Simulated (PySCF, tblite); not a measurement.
# C2H6BClO2: Lewis adducts

Wanted: Lewis adducts for C2H6BClO2 (`COB(Cl)OC`).

Computed with tblite 0.8.0 and PySCF 2.14.0 and routines of our own; the level stands in each step. Atoms count from 0.

## Step 1: The system as given

12 atoms, charge 0, multiplicity 1; geometry from: start built from the parent or by distance geometry.

## Step 2: Geometry optimisation with GFN2-xTB

The job: settings as JSON, then the geometry in Å.

```
{"job": {"kind": "relax", "xc": "GFN2-xTB", "basis": "xTB"}, "charge": 0, "multiplicity": 1}
C     -2.108400    -0.330100     0.049900
O     -0.921700    -0.534000    -0.646100
B      0.197700    -0.578100     0.369000
Cl     0.683000    -2.154900     1.116200
O      0.865300     0.672900     0.751200
C      1.940800     0.869400    -0.146400
H     -2.352500    -1.144900     0.756300
H     -2.932500    -0.293200    -0.687500
H     -2.123000     0.653900     0.576800
H      1.601200     0.987000    -1.187100
H      2.460000     1.807900     0.139200
H      2.692400     0.042900    -0.055100
```

Launch:

```console
$ OMP_NUM_THREADS=1 python redox_run.py task.json out
```

One launch serves the whole session: the jobs run in the order shown.

Standard output:

```text
step      E/eV     max force
  0    -579.65603    3.573
  1    -580.02405    2.308
  2    -580.22122    1.639
  3    -580.26819    0.684
  4    -580.29842    0.342
  5    -580.31785    0.455
  6    -580.33732    0.467
  7    -580.36184    0.632
  8    -580.38655    0.538
  9    -580.40947    0.371
 10    -580.43619    0.423
 11    -580.47000    0.529
 12    -580.50814    0.528
 13    -580.54631    0.421
 14    -580.57313    0.348
 15    -580.58581    0.292
 16    -580.59167    0.219
 17    -580.59615    0.182
 18    -580.59883    0.124
 19    -580.60085    0.148
 20    -580.60369    0.217
 21    -580.61005    0.343
 22    -580.62718    0.540
 23    -580.66186    0.979
 24    -580.71324    0.985
 25    -580.87186    0.873
 26    -581.01640    1.331
 27    -581.07369    0.820
 28    -581.13968    0.559
 29    -581.18088    1.115
 30    -581.17984    1.323
 31    -581.25911    0.461
 32    -581.27965    0.520
 33    -581.29609    0.279
 34    -581.31047    0.357
 35    -581.32186    0.468
 36    -581.33647    0.414
 37    -581.34651    0.246
 38    -581.35075    0.149
 39    -581.35359    0.128
 40    -581.35665    0.110
 41    -581.35937    0.091
 42    -581.36077    0.071
 43    -581.36135    0.060
 44    -581.36171    0.050
 45    -581.36195    0.036
 46    -581.36204    0.019
 47    -581.36206    0.006
```

Step by step: (not every step is listed)

```csv
step,energy from step 0 (eV),largest force (eV/Å)
0,0.0000,3.5731
1,-0.3680,2.3075
2,-0.5652,1.6390
3,-0.6122,0.6842
4,-0.6424,0.3424
5,-0.6618,0.4553
6,-0.6813,0.4671
7,-0.7058,0.6318
8,-0.7305,0.5378
11,-0.8140,0.5293
14,-0.9171,0.3477
17,-0.9401,0.1816
20,-0.9477,0.2166
23,-1.0058,0.9790
26,-1.3604,1.3311
29,-1.5249,1.1152
32,-1.6236,0.5201
35,-1.6658,0.4678
38,-1.6947,0.1487
41,-1.7033,0.0914
42,-1.7047,0.0710
43,-1.7053,0.0604
44,-1.7057,0.0502
45,-1.7059,0.0358
46,-1.7060,0.0193
47,-1.7060,0.0062
```

Close pairs (by a distance rule), those that changed most:

```csv
bond,before (Å),after (Å),change (Å)
O1–B2,1.512,1.333,-0.179
B2–O4,1.469,1.333,-0.136
C5–H11,1.121,1.092,-0.029
C0–H8,1.116,1.091,-0.025
B2–Cl3,1.811,1.786,-0.025
C0–O1,1.391,1.413,+0.022
C5–H10,1.110,1.092,-0.018
C0–H7,1.106,1.092,-0.015
```

The next job starts from the end point, and lists it.

## Step 3: Harmonic vibrations with GFN2-xTB

The job: settings as JSON, then the geometry in Å.

```
{"job": {"kind": "ir", "xc": "GFN2-xTB", "basis": "xTB"}, "charge": 0, "multiplicity": 1}
C     -2.395872    -0.501811     0.263335
O     -1.282880     0.300940    -0.071444
B      0.002935    -0.006247     0.097961
Cl     0.491570    -1.558185     0.835300
O      0.911538     0.883173    -0.301348
C      2.315625     0.756318    -0.215718
H     -2.094176    -1.412675     0.784744
H     -2.919621    -0.764742    -0.657693
H     -3.057092     0.086860     0.901238
H      2.728996     0.918698    -1.212362
H      2.690162     1.525599     0.462036
H      2.611212    -0.229300     0.150157
```

Standard output:

```text
mode    cm-1     km/mol
  1      47.4      0.08
  2      53.6      0.19
  3     119.5      7.37
  4     166.0      0.00
  5     184.0      2.98
  6     211.9     14.92
  7     400.1      9.88
  8     448.2      5.34
  9     479.5     61.33
 10     498.5     13.43
 11     938.1    349.77
 12    1002.5      7.67
 13    1125.8      0.00
 14    1132.7      5.51
 15    1133.5      1.46
 16    1136.4     16.87
 17    1217.1     94.56
 18    1347.2    431.01
 19    1405.7      2.38
 20    1422.0    341.32
 21    1458.8      4.33
 22    1459.2      0.06
 23    1464.7      1.57
 24    1465.9     11.68
 25    2967.2     13.26
 26    2967.6     28.85
 27    2972.0     13.58
 28    2973.2     18.00
 29    2981.8     27.30
 30    2982.7     14.32
ZPE 228.264  H(298)-E 252.312  G(298)-E 143.894 kJ/mol  S 363.64 J/(mol K)
```

The strongest bands and the atoms that carry them (share of the mass-weighted mode):

```csv
cm⁻¹,km/mol,atoms
480,61.3,B2 84 %
938,349.8,"B2 46 %, O1 13 %, O4 13 %"
1217,94.6,"O1 28 %, O4 28 %, B2 14 %, C5 10 %"
1347,431.0,"B2 39 %, O4 10 %, O1 10 %"
1422,341.3,"B2 21 %, H11 11 %, H6 11 %"
2968,28.9,H6 82 %
2973,18.0,"H10 74 %, H9 16 %"
2982,27.3,"H8 76 %, H7 15 %"
```

## Step 4: Optimising the geometry at PBE0-D3(BJ)/ma-def2-SVP

Settings changed since step 3:

```diff
@@ -1,2 +1,2 @@
-{"job": {"kind": "ir", "xc": "GFN2-xTB", "basis": "xTB"}, "charge": 0, "multiplicity": 1}
+{"job": {"xc": "PBE0", "basis": "ma-def2-SVP", "d3": "d3bj", "grid": 1, "kind": "geom"}, "charge": 0, "multiplicity": 1}
 C     -2.395872    -0.501811     0.263335
```

Standard output:

```text
step   0  E = -714.69399631  max force = 0.013539
step   1  E = -714.69473795  max force = 0.002873
step   2  E = -714.69477963  max force = 0.001132
step   3  E = -714.69478216  max force = 0.000380
optimisation converged
```

Wall time 25 s (1 thread of Arm Neoverse V1, shared host); peak memory 0.56 GiB.

Relaxation path:

```csv
step,energy from step 0 (eV),largest force component (eV/Å)
0,0.0000,0.6962
1,-0.0202,0.1477
2,-0.0213,0.0582
3,-0.0214,0.0195
```

Close pairs (by a distance rule), those that changed most:

```csv
bond,before (Å),after (Å),change (Å)
B2–Cl3,1.786,1.800,+0.013
O1–B2,1.333,1.342,+0.010
B2–O4,1.333,1.342,+0.009
C0–O1,1.413,1.403,-0.009
C5–H10,1.092,1.101,+0.009
O4–C5,1.412,1.403,-0.009
C0–H7,1.092,1.101,+0.009
C5–H9,1.091,1.100,+0.009
```

Final coordinates:

```csv
atom,x (Å),y (Å),z (Å)
C0,-2.4022,-0.5030,0.2977
O1,-1.2932,0.2812,-0.0546
B2,0.0063,-0.0218,0.0922
Cl3,0.5143,-1.5842,0.8269
O4,0.9168,0.8719,-0.3245
C5,2.3149,0.7737,-0.2501
H6,-2.1084,-1.4149,0.8389
H7,-2.9492,-0.7875,-0.6140
H8,-3.0707,0.0955,0.9338
H9,2.7366,0.9502,-1.2505
H10,2.6969,1.5490,0.4314
H11,2.6417,-0.2132,0.1108
```

```csv
at the end point,value
point group (found at 0.08 Å tolerance),C2
"rotational constants (GHz, main isotopes)","4.103, 2.114, 1.421"
dipole moment (D),0.29
```

## Step 5: Geometry optimisation with GFN2-xTB

This step treats C₃H₆O, `CC(C)=O`.

The job: settings as JSON, then the geometry in Å.

```
{"job": {"kind": "relax", "xc": "GFN2-xTB", "basis": "xTB"}, "charge": 0, "multiplicity": 1}
O      0.129700     1.443500    -1.074200
C      0.049600     0.500800    -0.376900
C     -1.259900    -0.009100     0.077100
C      1.243300    -0.231100     0.121300
H     -1.713500     0.754600     0.746000
H     -1.134100    -0.970600     0.603700
H     -1.881500    -0.094800    -0.859100
H      1.680900    -0.766200    -0.736600
H      1.980900     0.446600     0.611000
H      0.922400    -1.064300     0.842700
```

Standard output:

```text
step      E/eV     max force
  0    -367.96660    3.062
  1    -368.07877    3.054
  2    -368.15744    0.679
  3    -368.17648    0.429
  4    -368.19822    0.439
  5    -368.20628    0.217
  6    -368.21131    0.187
  7    -368.21533    0.224
  8    -368.21750    0.198
  9    -368.21874    0.100
 10    -368.21963    0.097
 11    -368.22035    0.074
 12    -368.22090    0.075
 13    -368.22144    0.076
 14    -368.22204    0.089
 15    -368.22254    0.062
 16    -368.22283    0.043
 17    -368.22302    0.049
 18    -368.22322    0.059
 19    -368.22342    0.058
 20    -368.22358    0.031
 21    -368.22368    0.031
 22    -368.22379    0.040
 23    -368.22400    0.076
 24    -368.22437    0.109
 25    -368.22492    0.119
 26    -368.22558    0.094
 27    -368.22638    0.110
 28    -368.22752    0.119
 29    -368.22939    0.192
 30    -368.23262    0.281
 31    -368.23758    0.310
 32    -368.24340    0.287
 33    -368.23577    0.494
 34    -368.24920    0.345
 35    -368.25148    0.173
 36    -368.25645    0.139
 37    -368.26034    0.213
 38    -368.26476    0.259
 39    -368.27533    0.183
 40    -368.27683    0.085
 41    -368.27771    0.120
 42    -368.27853    0.096
 43    -368.28012    0.099
 44    -368.28075    0.095
 45    -368.28194    0.068
 46    -368.28245    0.046
 47    -368.28266    0.039
 48    -368.28274    0.024
 49    -368.28281    0.031
 50    -368.28289    0.036
 51    -368.28302    0.036
 52    -368.28322    0.045
 53    -368.28342    0.037
 54    -368.28356    0.027
 55    -368.28362    0.025
 56    -368.28367    0.014
 57    -368.28372    0.018
 58    -368.28374    0.011
 59    -368.28375    0.006
```

Along the way: (not every step is listed)

```csv
step,energy from step 0 (eV),largest force (eV/Å)
0,0.0000,3.0622
1,-0.1122,3.0536
2,-0.1908,0.6792
3,-0.2099,0.4287
4,-0.2316,0.4390
5,-0.2397,0.2169
6,-0.2447,0.1871
7,-0.2487,0.2244
8,-0.2509,0.1977
12,-0.2543,0.0753
16,-0.2562,0.0432
20,-0.2570,0.0314
24,-0.2578,0.1089
28,-0.2609,0.1195
32,-0.2768,0.2871
36,-0.2898,0.1388
40,-0.3102,0.0847
44,-0.3141,0.0949
48,-0.3161,0.0237
52,-0.3166,0.0452
54,-0.3170,0.0271
55,-0.3170,0.0252
56,-0.3171,0.0136
57,-0.3171,0.0178
58,-0.3171,0.0109
59,-0.3171,0.0065
```

Close pairs (by a distance rule), those that changed most:

```csv
bond,before (Å),after (Å),change (Å)
C3–H9,1.148,1.087,-0.061
C2–H6,1.127,1.087,-0.040
C1–C2,1.477,1.509,+0.032
C3–H8,1.115,1.087,-0.028
O0–C1,1.175,1.204,+0.028
C2–H4,1.112,1.089,-0.023
C1–C3,1.486,1.509,+0.023
C2–H5,1.103,1.087,-0.017
```

The end geometry stands in the next job.

## Step 6: Infrared spectrum with GFN2-xTB

The job: settings as JSON, then the geometry in Å.

```
{"job": {"kind": "ir", "xc": "GFN2-xTB", "basis": "xTB"}, "charge": 0, "multiplicity": 1}
O      0.184353     1.501683    -1.089086
C      0.066425     0.530569    -0.388001
C     -1.273480    -0.072314    -0.045054
C      1.245613    -0.185437     0.222991
H     -1.506136     0.156551     0.993747
H     -1.247071    -1.153299    -0.155362
H     -2.049063     0.349739    -0.678322
H      1.385837    -1.135442    -0.290085
H      2.147540     0.409765     0.109568
H      1.063747    -0.392507     1.274548
```

Standard output:

```text
mode    cm-1     km/mol
  1      87.7      0.12
  2     107.5      0.30
  3     377.3      1.24
  4     486.2      0.58
  5     519.3     14.88
  6     840.2      5.10
  7     875.5      0.08
  8     930.9      4.99
  9    1058.8     35.99
 10    1067.7      4.28
 11    1198.6    171.90
 12    1366.0     44.04
 13    1372.7     28.13
 14    1447.3      2.35
 15    1456.1      9.04
 16    1458.2     11.01
 17    1467.4     15.66
 18    1783.8    341.99
 19    3019.6      1.39
 20    3021.4     12.50
 21    3039.2     10.19
 22    3041.7     10.80
 23    3059.0     15.87
 24    3060.2     15.06
ZPE 216.179  H(298)-E 232.781  G(298)-E 145.090 kJ/mol  S 294.12 J/(mol K)
```

Which atoms move in the most intense modes:

```csv
cm⁻¹,km/mol,atoms
1059,36.0,"C1 29 %, H7 13 %, H4 13 %"
1199,171.9,"C1 62 %, H8 10 %, H6 10 %"
1366,44.0,"H7 15 %, H4 15 %, H9 14 %, H5 13 %"
1373,28.1,"H4 15 %, H7 15 %, H5 15 %, H9 15 %"
1467,15.7,"H8 25 %, H6 25 %, H7 14 %, H4 14 %"
1784,342.0,"C1 62 %, O0 36 %"
3059,15.9,"H6 61 %, H8 30 %"
3060,15.1,"H8 59 %, H6 27 %"
```

## Step 7: Geometry optimisation at PBE0-D3(BJ)/ma-def2-SVP

This step treats C₃H₆O, `CC(C)=O`.

Settings changed since step 6:

```diff
@@ -1,2 +1,2 @@
-{"job": {"kind": "ir", "xc": "GFN2-xTB", "basis": "xTB"}, "charge": 0, "multiplicity": 1}
+{"job": {"xc": "PBE0", "basis": "ma-def2-SVP", "d3": "d3bj", "grid": 1, "kind": "geom"}, "charge": 0, "multiplicity": 1}
 O      0.184353     1.501683    -1.089086
```

Standard output:

```text
step   0  E = -192.79843344  max force = 0.009439
step   1  E = -192.79934960  max force = 0.002218
step   2  E = -192.79935953  max force = 0.000199
optimisation converged
```

Run time: 7.2 s. Hardware: 1 thread of Arm Neoverse V1, shared host.

The steps of the relaxation:

```csv
step,energy from step 0 (eV),largest force component (eV/Å)
0,0.0000,0.4854
1,-0.0249,0.1141
2,-0.0252,0.0102
```

Close pairs (by a distance rule), those that changed most:

```csv
bond,before (Å),after (Å),change (Å)
C3–H9,1.087,1.101,+0.014
C2–H4,1.089,1.103,+0.014
C2–H5,1.087,1.101,+0.014
C3–H7,1.089,1.103,+0.014
C2–H6,1.087,1.097,+0.011
C3–H8,1.087,1.097,+0.011
O0–C1,1.204,1.209,+0.006
C1–C3,1.509,1.508,-0.000
```

The end geometry:

```csv
atom,x (Å),y (Å),z (Å)
O0,0.2119,1.5170,-1.0409
C1,0.0746,0.5240,-0.3645
C2,-1.2874,-0.0561,-0.0723
C3,1.2565,-0.1966,0.2345
H4,-1.5490,0.1590,0.9774
H5,-1.2892,-1.1513,-0.1841
H6,-2.0439,0.3952,-0.7265
H7,1.3937,-1.1607,-0.2830
H8,2.1667,0.4050,0.1185
H9,1.0850,-0.4268,1.2976
```

```csv
at the end point,value
point group (found at 0.08 Å tolerance),C2
"rotational constants (GHz, main isotopes)","10.199, 8.557, 4.940"
dipole moment (D),3.20
```

## Step 8: Geometry optimisation with GFN2-xTB

This step treats C5H5N, `c1ccncc1`.

The job: settings as JSON, then the geometry in Å.

```
{"job": {"kind": "relax", "xc": "GFN2-xTB", "basis": "xTB"}, "charge": 0, "multiplicity": 1}
N     -1.530400    -0.261000     0.000600
C     -0.725900    -1.326800    -0.007900
C      0.656700    -1.079700     0.012700
C      1.160700     0.220200    -0.025200
C      0.256700     1.245400    -0.001900
C     -1.096800     0.998000    -0.016600
H     -1.112100    -2.348200     0.015300
H      1.332700    -1.903400     0.021600
H      2.259300     0.371000    -0.009900
H      0.597700     2.282300    -0.019200
H     -1.787900     1.807500    -0.021400
```

Standard output:

```text
step      E/eV     max force
  0    -439.24292    2.186
  1    -439.37317    1.100
  2    -439.42180    0.837
  3    -439.44923    0.354
  4    -439.45612    0.253
  5    -439.46066    0.217
  6    -439.46332    0.213
  7    -439.46544    0.112
  8    -439.46619    0.091
  9    -439.46651    0.051
 10    -439.46664    0.031
 11    -439.46671    0.020
 12    -439.46674    0.024
 13    -439.46678    0.020
 14    -439.46680    0.012
 15    -439.46681    0.007
```

Relaxation path:

```csv
step,energy from step 0 (eV),largest force (eV/Å)
0,0.0000,2.1863
1,-0.1302,1.1004
2,-0.1789,0.8371
3,-0.2063,0.3542
4,-0.2132,0.2532
5,-0.2177,0.2174
6,-0.2204,0.2132
7,-0.2225,0.1116
8,-0.2233,0.0915
9,-0.2236,0.0511
10,-0.2237,0.0309
11,-0.2238,0.0198
12,-0.2238,0.0236
13,-0.2239,0.0199
14,-0.2239,0.0121
15,-0.2239,0.0073
```

Distances of close pairs at the start and the end, largest changes first:

```csv
bond,before (Å),after (Å),change (Å)
C3–H8,1.109,1.081,-0.028
C3–C4,1.367,1.386,+0.019
C5–H10,1.064,1.082,+0.018
C1–C2,1.405,1.387,-0.018
N0–C1,1.335,1.322,-0.014
C2–H7,1.066,1.079,+0.014
C4–H9,1.092,1.079,-0.012
C4–C5,1.376,1.387,+0.011
```

The end geometry stands in the next job.

## Step 9: Harmonic vibrations with GFN2-xTB

The job: settings as JSON, then the geometry in Å.

```
{"job": {"kind": "ir", "xc": "GFN2-xTB", "basis": "xTB"}, "charge": 0, "multiplicity": 1}
N     -1.560493    -0.269241    -0.005201
C     -0.697783    -1.270396     0.004811
C      0.677717    -1.092289     0.005260
C      1.171195     0.202739    -0.006479
C      0.272123     1.257319    -0.014565
C     -1.083219     0.963137    -0.013232
H     -1.133841    -2.261247     0.012548
H      1.342289    -1.942614     0.015182
H      2.236282     0.386611    -0.009441
H      0.612865     2.281275    -0.021413
H     -1.826285     1.750047    -0.019398
```

Standard output:

```text
mode    cm-1     km/mol
  1     326.5      0.00
  2     375.8      3.50
  3     581.3      3.94
  4     616.9      0.59
  5     687.3     16.37
  6     720.4      6.52
  7     892.1      0.00
  8     912.6      0.57
  9     925.7      0.00
 10     937.4      0.02
 11     986.2     11.93
 12    1081.2      1.01
 13    1098.4      1.23
 14    1101.5      3.53
 15    1165.5      0.00
 16    1207.9      2.29
 17    1275.3      1.56
 18    1284.3      1.34
 19    1409.9      7.13
 20    1450.1      6.79
 21    1574.5      8.96
 22    1582.9     44.94
 23    3054.2     29.10
 24    3056.9     30.49
 25    3069.2     21.68
 26    3090.2     67.72
 27    3093.4     23.98
ZPE 224.645  H(298)-E 238.930  G(298)-E 154.081 kJ/mol  S 284.59 J/(mol K)
```

Which atoms move in the most intense modes:

```csv
cm⁻¹,km/mol,atoms
687,16.4,"N0 16 %, C2 14 %, C4 14 %, H10 11 %"
986,11.9,"N0 23 %, C3 15 %, C4 15 %, C2 15 %"
1583,44.9,"C5 22 %, C1 22 %, C2 20 %, C4 20 %"
3054,29.1,H6 90 %
3057,30.5,H10 90 %
3069,21.7,H8 80 %
3090,67.7,"H7 56 %, H9 34 %"
3093,24.0,"H9 50 %, H7 28 %, H8 12 %"
```

## Step 10: Optimising the geometry at PBE0-D3(BJ)/ma-def2-SVP

This step treats C5H5N, `c1ccncc1`.

Settings changed since step 9:

```diff
@@ -1,2 +1,2 @@
-{"job": {"kind": "ir", "xc": "GFN2-xTB", "basis": "xTB"}, "charge": 0, "multiplicity": 1}
+{"job": {"xc": "PBE0", "basis": "ma-def2-SVP", "d3": "d3bj", "grid": 1, "kind": "geom"}, "charge": 0, "multiplicity": 1}
 N     -1.560493    -0.269241    -0.005201
```

Standard output:

```text
step   0  E = -247.82392359  max force = 0.010024
step   1  E = -247.82502267  max force = 0.001458
step   2  E = -247.82502940  max force = 0.000083
optimisation converged
```

It took 15 s on 1 thread of Arm Neoverse V1, shared host; peak memory 0.51 GiB.

Step by step:

```csv
step,energy from step 0 (eV),largest force component (eV/Å)
0,0.0000,0.5155
1,-0.0299,0.0750
2,-0.0301,0.0043
```

Distances of close pairs at the start and the end, largest changes first:

```csv
bond,before (Å),after (Å),change (Å)
C5–H10,1.082,1.096,+0.014
C1–H6,1.083,1.096,+0.013
C4–H9,1.079,1.092,+0.013
C2–H7,1.079,1.092,+0.013
C3–H8,1.081,1.093,+0.012
N0–C5,1.322,1.331,+0.010
N0–C1,1.322,1.331,+0.009
C4–C5,1.387,1.396,+0.009
```

The end geometry:

```csv
atom,x (Å),y (Å),z (Å)
N0,-1.57510,-0.27710,-0.00323
C1,-0.70034,-1.28040,0.00495
C2,0.68303,-1.09539,0.00409
C3,1.17621,0.20728,-0.00581
C4,0.26773,1.26319,-0.01441
C5,-1.09565,0.96462,-0.01268
H6,-1.12142,-2.29227,0.01269
H7,1.35377,-1.95716,0.01111
H8,2.25276,0.39678,-0.00679
H9,0.60406,2.30216,-0.02238
H10,-1.83670,1.77212,-0.01937
```

```csv
at the end point,value
point group (found at 0.08 Å tolerance),C2v
"rotational constants (GHz, main isotopes)","6.045, 5.836, 2.969"
dipole moment (D),2.37
```

## Step 11: Single point (C2H6BClO2): wB97X-D3(BJ)/ma-def2-SVP

Geometry: PBE0-D3(BJ)/ma-def2-SVP.

The job: settings as JSON, then the geometry in Å.

```
{"job": {"kind": "sp", "xc": "wB97X", "basis": "ma-def2-SVP", "d3": "d3bj", "grid": 2}, "charge": 0, "multiplicity": 1}
C     -2.402224    -0.502989     0.297723
O     -1.293221     0.281220    -0.054603
B      0.006308    -0.021814     0.092181
Cl     0.514312    -1.584220     0.826857
O      0.916790     0.871942    -0.324464
C      2.314858     0.773697    -0.250105
H     -2.108437    -1.414943     0.838918
H     -2.949191    -0.787499    -0.613958
H     -3.070736     0.095480     0.933838
H      2.736575     0.950224    -1.250499
H      2.696906     1.549011     0.431415
H      2.641656    -0.213163     0.110786
```

Standard output:

```text
coarse grid: 10776 points
cycle   1  E = -715.0177888060  dE =  8.670e-01  |g| = 7.294e-01  |ddm| = 3.875e+00
cycle   2  E = -715.0351324726  dE = -1.734e-02  |g| = 7.334e-01  |ddm| = 2.101e+00
cycle   3  E = -715.1290137144  dE = -9.388e-02  |g| = 5.865e-02  |ddm| = 1.008e+00
cycle   4  E = -715.1298240720  dE = -8.104e-04  |g| = 2.344e-02  |ddm| = 1.695e-01
cycle   5  E = -715.1299795092  dE = -1.554e-04  |g| = 3.230e-03  |ddm| = 5.168e-02
cycle   6  E = -715.1299840540  dE = -4.545e-06  |g| = 6.706e-04  |ddm| = 1.446e-02
final grid: 100024 points
cycle   7  E = -715.2252416480  dE = -2.550e-05  |g| = 7.502e-03  |ddm| = 2.998e-02
cycle   8  E = -715.2252406717  dE =  9.763e-07  |g| = 8.181e-03  |ddm| = 1.537e-02
cycle   9  E = -715.2252522561  dE = -1.158e-05  |g| = 2.820e-04  |ddm| = 8.578e-03
cycle  10  E = -715.2252522772  dE = -2.104e-08  |g| = 1.333e-04  |ddm| = 6.783e-04
cycle  11  E = -715.2252522819  dE = -4.682e-09  |g| = 2.474e-05  |ddm| = 3.195e-04
converged SCF energy = -715.2252522819
```

Run time: 5.1 s. Hardware: 1 thread of Arm Neoverse V1, shared host; peak memory 0.7 GiB.

(Continued in part 2 of 4.)
